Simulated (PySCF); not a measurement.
# KN (triplet): the SCF solver's settings, part 4 of 4

PySCF 2.14.0; each run moves one setting of the base script, with the edits that it forces. Earlier steps stand in the parts before.

**6. Damping 0.8**

Variant 4 changes damping: none → 0.8.

File input.py:

```python
from pyscf import gto, scf
from pyscf.geomopt.geometric_solver import optimize

mol = gto.M(
    atom='K 0 0 0; N 0 0 2.6',
    basis='jorge-dzp-dkh',
    charge=0,
    spin=2,
    verbose=4,
)
mf = scf.ROHF(mol)
mf = mf.sfx2c1e()
mf.damp = 0.8
mf.diis_start_cycle = 8
mf = mf.newton()
mf.kernel()
mol_eq = optimize(mf, maxsteps=30)
print('optimised geometry (angstrom)')
print(mol_eq.tostring('raw'))
print('orbital energies (hartree):', mf.mo_energy[..., max(0, mol.nelec[1]-3):mol.nelec[0]+3].round(4))
```

On the command line:

```sh
$ OMP_NUM_THREADS=1 python input.py
```

Output:

```text
[... 23 set-up lines left out, the same as in an earlier log ...]
damping factor = 0.8
[... 2 set-up lines left out, the same as in an earlier log ...]
diis_start_cycle = 8
[... 33 set-up lines left out, the same as in an earlier log ...]
macro= 0  E= -655.827093741029  delta_E= -0.0062061  |g|= 0.000604425  3 KF 13 JK
macro= 1  E= -655.827093752058  delta_E= -1.10299e-08  |g|= 1.35686e-05  2 KF 6 JK
macro= 2  E= -655.827093752058  delta_E= 0  |g|= 8.46966e-06  1 KF 2 JK
Canonicalize SCF orbitals
macro X = 3  E=-655.827093752058  |g|= 8.46966e-06  total 7 KF 25 JK

WARN: HOMO -0.00045824354802477025 > LUMO -0.005193946625290893 was found in the canonicalized orbitals.

converged SCF energy = -655.827093752058
Create scanner for <class 'pyscf.grad.rohf.Gradients'>
Create scanner for <class 'pyscf.soscf.newton_ah.SecondOrdersfX2C1eROHF'>
input.py

Current date and time:

#|     Arguments passed to driver run_optimizer():      |#
logIni                    <dir>
maxiter                   30
----------------------------------------------------------
Custom engine selected.
Bonds will be generated from interatomic distances less than 1.20 times sum of covalent radii
6 internal coordinates being used (instead of 6 Cartesians)
Internal coordinate system (atoms numbered from 1):
Distance 1-2
Translation-X 1-2
Translation-Y 1-2
Translation-Z 1-2
Rotation-A 1-2
Rotation-B 1-2
Rotation-C 1-2
> ===== Optimization Info: ====
> Job type: Energy minimization
> Maximum number of optimization cycles: 30
> Initial / maximum trust radius (Angstrom): 0.100 / 0.300
> Convergence Criteria:
> Will converge when all 5 criteria are reached:
>  |Delta-E| < 1.00e-06
>  RMS-Grad  < 3.00e-04
>  Max-Grad  < 4.50e-04
>  RMS-Disp  < 1.20e-03
>  Max-Disp  < 1.80e-03
> === End Optimization Info ===

Geometry optimization cycle 1
Cartesian coordinates (Angstrom)
 Atom        New coordinates             dX        dY        dZ
   K   0.000000   0.000000   0.000000    0.000000  0.000000  0.000000
   N   0.000000   0.000000   2.600000    0.000000  0.000000  0.000000

WARN: Mole.unit (angstrom) is changed to Bohr

New geometry
   1 K      0.000000000000   0.000000000000   0.000000000000 AA    0.000000000000   0.000000000000   0.000000000000 Bohr
   2 N      0.000000000000   0.000000000000   2.600000000000 AA    0.000000000000   0.000000000000   4.913287923869 Bohr

******** <class 'pyscf.scf.hf.SecondOrdersfX2C1eROHF_Scanner'> ********
method = SecondOrdersfX2C1eROHF_Scanner
initial guess = minao
damping factor = 0.8
level_shift factor = 0
DIIS = <class 'pyscf.scf.diis.CDIIS'>
diis_start_cycle = 8
diis_space = 8
diis_damp = 0
SCF conv_tol = 1e-09
SCF conv_tol_grad = None
SCF max_cycles = 50
direct_scf = True
direct_scf_tol = 1e-13
num. doubly occ = 12  num. singly occ = 2

******** <class 'pyscf.x2c.sfx2c1e.SpinFreeX2CHelper'> ********
approx = 1e
xuncontract = 1
******** <class 'pyscf.x2c.sfx2c1e.sfX2C1eROHF'> Newton solver flags ********
SCF tol = 1e-09
conv_tol_grad = None
max. SCF cycles = 50
direct_scf = True
direct_scf_tol = 1e-13
max_cycle_inner = 12
max_stepsize = 0.05
ah_start_tol = 1e+09
ah_level_shift = 0
ah_conv_tol = 1e-12
ah_lindep = 1e-14
ah_start_cycle = 1
ah_max_cycle = 40
ah_grad_trust_region = 2.5
kf_interval = 4
kf_trust_region = 5
canonicalization = True
Set conv_tol_grad to 3.16228e-05

WARN: HOMO -0.00045824354908233 >= LUMO -0.00519394662493026

Initial guess E= -655.827093752065  |g|= 9.72218e-07
macro= 0  E= -655.827093752065  delta_E= -1.13687e-13  |g|= 9.72218e-07  1 KF 2 JK
Canonicalize SCF orbitals
macro X = 1  E=-655.827093752065  |g|= 9.72218e-07  total 2 KF 4 JK

WARN: HOMO -0.00045813438351391866 > LUMO -0.005193981392608326 was found in the canonicalized orbitals.

converged SCF energy = -655.827093752065

******** <class 'pyscf.grad.rhf.Gradients_Scanner'> for <class 'pyscf.scf.hf.SecondOrdersfX2C1eROHF_Scanner'> ********
unit = Eh/Bohr
--------------- SecondOrdersfX2C1eROHF_Scanner gradients ---------------
         x                y                z
0 K     0.0000000000     0.0000000000     0.0024128198
1 N    -0.0000000000    -0.0000000000    -0.0024128198
----------------------------------------------
cycle 1: E = -655.827093752  dE = -655.827  norm(grad) = 0.00341224
Step    0 : Gradient = 2.413e-03/2.413e-03 (rms/max) Energy = -655.8270937521
Hessian Eigenvalues: 4.44585e-02 5.00000e-02 5.00000e-02 ... 5.00000e-02 5.00000e-02 5.00000e-02

Geometry optimization cycle 2
Cartesian coordinates (Angstrom)
 Atom        New coordinates             dX        dY        dZ
   K  -0.000000  -0.000000  -0.014360   -0.000000 -0.000000 -0.014360
   N   0.000000   0.000000   2.614360    0.000000  0.000000  0.014360
New geometry
   1 K     -0.000000000072  -0.000000000006  -0.014359552795 AA   -0.000000000136  -0.000000000012  -0.027135622054 Bohr
   2 N      0.000000000072   0.000000000006   2.614359552794 AA    0.000000000136   0.000000000012   4.940423545921 Bohr

******** <class 'pyscf.scf.hf.SecondOrdersfX2C1eROHF_Scanner'> ********
method = SecondOrdersfX2C1eROHF_Scanner
initial guess = minao
damping factor = 0.8
level_shift factor = 0
DIIS = <class 'pyscf.scf.diis.CDIIS'>
diis_start_cycle = 8
diis_space = 8
diis_damp = 0
SCF conv_tol = 1e-09
SCF conv_tol_grad = None
SCF max_cycles = 50
direct_scf = True
direct_scf_tol = 1e-13
num. doubly occ = 12  num. singly occ = 2

******** <class 'pyscf.x2c.sfx2c1e.SpinFreeX2CHelper'> ********
approx = 1e
xuncontract = 1
******** <class 'pyscf.x2c.sfx2c1e.sfX2C1eROHF'> Newton solver flags ********
SCF tol = 1e-09
conv_tol_grad = None
max. SCF cycles = 50
direct_scf = True
direct_scf_tol = 1e-13
max_cycle_inner = 12
max_stepsize = 0.05
ah_start_tol = 1e+09
ah_level_shift = 0
ah_conv_tol = 1e-12
ah_lindep = 1e-14
ah_start_cycle = 1
ah_max_cycle = 40
ah_grad_trust_region = 2.5
kf_interval = 4
kf_trust_region = 5
canonicalization = True
Set conv_tol_grad to 3.16228e-05

WARN: HOMO 0.00162568215952932 >= LUMO -0.00535541411935532

Initial guess E= -655.827149919394  |g|= 0.00247651
macro= 0  E= -655.827156392389  delta_E= -6.47299e-06  |g|= 0.000448855  2 KF 9 JK
macro= 1  E= -655.827156392389  delta_E= 0  |g|= 4.71819e-06  1 KF 2 JK
Canonicalize SCF orbitals
macro X = 2  E=-655.827156392389  |g|= 4.71819e-06  total 4 KF 14 JK

WARN: HOMO 0.00048182213023857445 > LUMO -0.0055775647225833995 was found in the canonicalized orbitals.

converged SCF energy = -655.827156392389

******** <class 'pyscf.grad.rhf.Gradients_Scanner'> for <class 'pyscf.scf.hf.SecondOrdersfX2C1eROHF_Scanner'> ********
unit = Eh/Bohr
--------------- SecondOrdersfX2C1eROHF_Scanner gradients ---------------
         x                y                z
0 K     0.0000000000     0.0000000000    -0.0000598785
1 N    -0.0000000000    -0.0000000000     0.0000598785
----------------------------------------------
cycle 2: E = -655.827156392  dE = -6.26403e-05  norm(grad) = 8.46809e-05
Step    1 : Displace = 1.436e-02/1.436e-02 (rms/max) Trust = 1.000e-01 (=) Grad = 5.988e-05/5.988e-05 (rms/max) E (change) = -655.8271563924 (-6.264e-05) Quality = 0.957
Hessian Eigenvalues: 4.55618e-02 5.00000e-02 5.00000e-02 ... 5.00000e-02 5.00000e-02 5.00000e-02

Geometry optimization cycle 3
Cartesian coordinates (Angstrom)
 Atom        New coordinates             dX        dY        dZ
   K  -0.000000  -0.000000  -0.014012   -0.000000 -0.000000  0.000348
   N   0.000000   0.000000   2.614012    0.000000  0.000000 -0.000348
New geometry
   1 K     -0.000000000085  -0.000000000009  -0.014011824111 AA   -0.000000000161  -0.000000000017  -0.026478510076 Bohr
   2 N      0.000000000085   0.000000000009   2.614011824109 AA    0.000000000161   0.000000000017   4.939766433940 Bohr

******** <class 'pyscf.scf.hf.SecondOrdersfX2C1eROHF_Scanner'> ********
method = SecondOrdersfX2C1eROHF_Scanner
initial guess = minao
damping factor = 0.8
level_shift factor = 0
DIIS = <class 'pyscf.scf.diis.CDIIS'>
diis_start_cycle = 8
diis_space = 8
diis_damp = 0
SCF conv_tol = 1e-09
SCF conv_tol_grad = None
SCF max_cycles = 50
direct_scf = True
direct_scf_tol = 1e-13
num. doubly occ = 12  num. singly occ = 2

******** <class 'pyscf.x2c.sfx2c1e.SpinFreeX2CHelper'> ********
approx = 1e
xuncontract = 1
******** <class 'pyscf.x2c.sfx2c1e.sfX2C1eROHF'> Newton solver flags ********
SCF tol = 1e-09
conv_tol_grad = None
max. SCF cycles = 50
direct_scf = True
direct_scf_tol = 1e-13
max_cycle_inner = 12
max_stepsize = 0.05
ah_start_tol = 1e+09
ah_level_shift = 0
ah_conv_tol = 1e-12
ah_lindep = 1e-14
ah_start_cycle = 1
ah_max_cycle = 40
ah_grad_trust_region = 2.5
kf_interval = 4
kf_trust_region = 5
canonicalization = True
Set conv_tol_grad to 3.16228e-05

WARN: HOMO 0.000433154227244616 >= LUMO -0.0055730832257432

Initial guess E= -655.82715643023  |g|= 5.80465e-05
macro= 0  E= -655.827156433892  delta_E= -3.6614e-09  |g|= 5.80465e-05  1 KF 5 JK
macro= 1  E= -655.827156433892  delta_E= -2.27374e-13  |g|= 1.04085e-05  1 KF 2 JK
Canonicalize SCF orbitals
macro X = 2  E=-655.827156433892  |g|= 1.04085e-05  total 3 KF 10 JK

WARN: HOMO 0.0004591550805820684 > LUMO -0.005568279587148056 was found in the canonicalized orbitals.

converged SCF energy = -655.827156433892

******** <class 'pyscf.grad.rhf.Gradients_Scanner'> for <class 'pyscf.scf.hf.SecondOrdersfX2C1eROHF_Scanner'> ********
unit = Eh/Bohr
--------------- SecondOrdersfX2C1eROHF_Scanner gradients ---------------
         x                y                z
0 K     0.0000000000     0.0000000000    -0.0000031686
1 N    -0.0000000000    -0.0000000000     0.0000031686
----------------------------------------------
cycle 3: E = -655.827156434  dE = -4.1503e-08  norm(grad) = 4.48102e-06
Step    2 : Displace = 3.477e-04/3.477e-04 (rms/max) Trust = 1.414e-01 (+) Grad = 3.169e-06/3.169e-06 (rms/max) E (change) = -655.8271564339 (-4.150e-08) Quality = 1.055
Hessian Eigenvalues: 4.55618e-02 5.00000e-02 5.00000e-02 ... 5.00000e-02 5.00000e-02 5.00000e-02
Converged! =D

    #| If this code has benefited your research, please support us by citing: |#
    #| Wang, L.-P.; Song, C.C. (2016) "Geometry optimization made simple with |#
    #| translation and rotation coordinates", J. Chem, Phys. 144, 214108.     |#
    #|                                     |#
optimised geometry (angstrom)
K          -0.00000000       -0.00000000       -0.01401182
N           0.00000000        0.00000000        2.61401182
orbital energies (hartree): [-9.441e-01 -7.556e-01 -2.231e-01 -5.000e-04 -5.000e-04 -5.200e-03
  7.210e-02  7.210e-02]
```

Run time: 2.6 s. Hardware: 1 thread of Arm Neoverse V2, shared host.

Result: at the starting geometry E(SCF) = -655.827094 Eh (no change), 3 macro-iterations, optimised bond 2.628 Å in 3 steps; the optimisation lowers the energy by 0.002 eV.

Along the way:

```csv
step,energy from step 1 (hartree)
1,0.000000
2,-0.000063
3,-0.000063
```

The bond:

| bond | before (Å) | after (Å) | change (Å) |
| --- | --- | --- | --- |
| K1–N2 | 2.600 | 2.628 | +0.028 |

**7. Comparison**

This closing draws on all 4 parts.

| run | E(SCF) (hartree) | from base (eV) | cycles | after the SCF |
| --- | --- | --- | --- | --- |
| base | -655.827094 | 0 | 3 macro | bond 2.628 Å, -0.002 eV |
| point-group symmetry on | -655.827094 | 0.0000 | 3 macro | bond 2.628 Å, -0.002 eV |
| initial guess hcore | -655.827094 | 0.0000 | 19 macro | bond 2.628 Å, -0.002 eV |
| level shift 0.5 hartree | -655.827094 | 0.0000 | 3 macro | bond 2.628 Å, -0.002 eV |
| damping 0.8 | -655.827094 | 0.0000 | 3 macro | bond 2.628 Å, -0.002 eV |

SCF columns refer to the geometry typed in the script.

Wall time on 1 thread of Arm Neoverse V2, shared host, start-up included: base 2.6 s; point-group symmetry on 2.7 s; initial guess hcore 4.6 s; level shift 0.5 hartree 2.8 s; damping 0.8 2.6 s.

Distance from each run's final energy (log10 hartree) by cycle:

```csv
run,cycle 1,cycle 2,cycle 3,cycle 5,cycle 8,cycle 12
base,-8.0,< -11,< -11,done,done,done
point-group symmetry on,-8.0,< -11,< -11,done,done,done
initial guess hcore,2.3,2.3,2.2,1.8,0.7,-1.9
level shift 0.5 hartree,-8.0,< -11,< -11,done,done,done
damping 0.8,-8.0,< -11,< -11,done,done,done
```

The SCF energy stays the same, to the digits that matter, with point-group symmetry on or initial guess hcore or level shift 0.5 hartree or damping 0.8. The cycles with level shift 0.5 hartree or damping 0.8 repeat those of the base digit for digit, so the setting never acted.
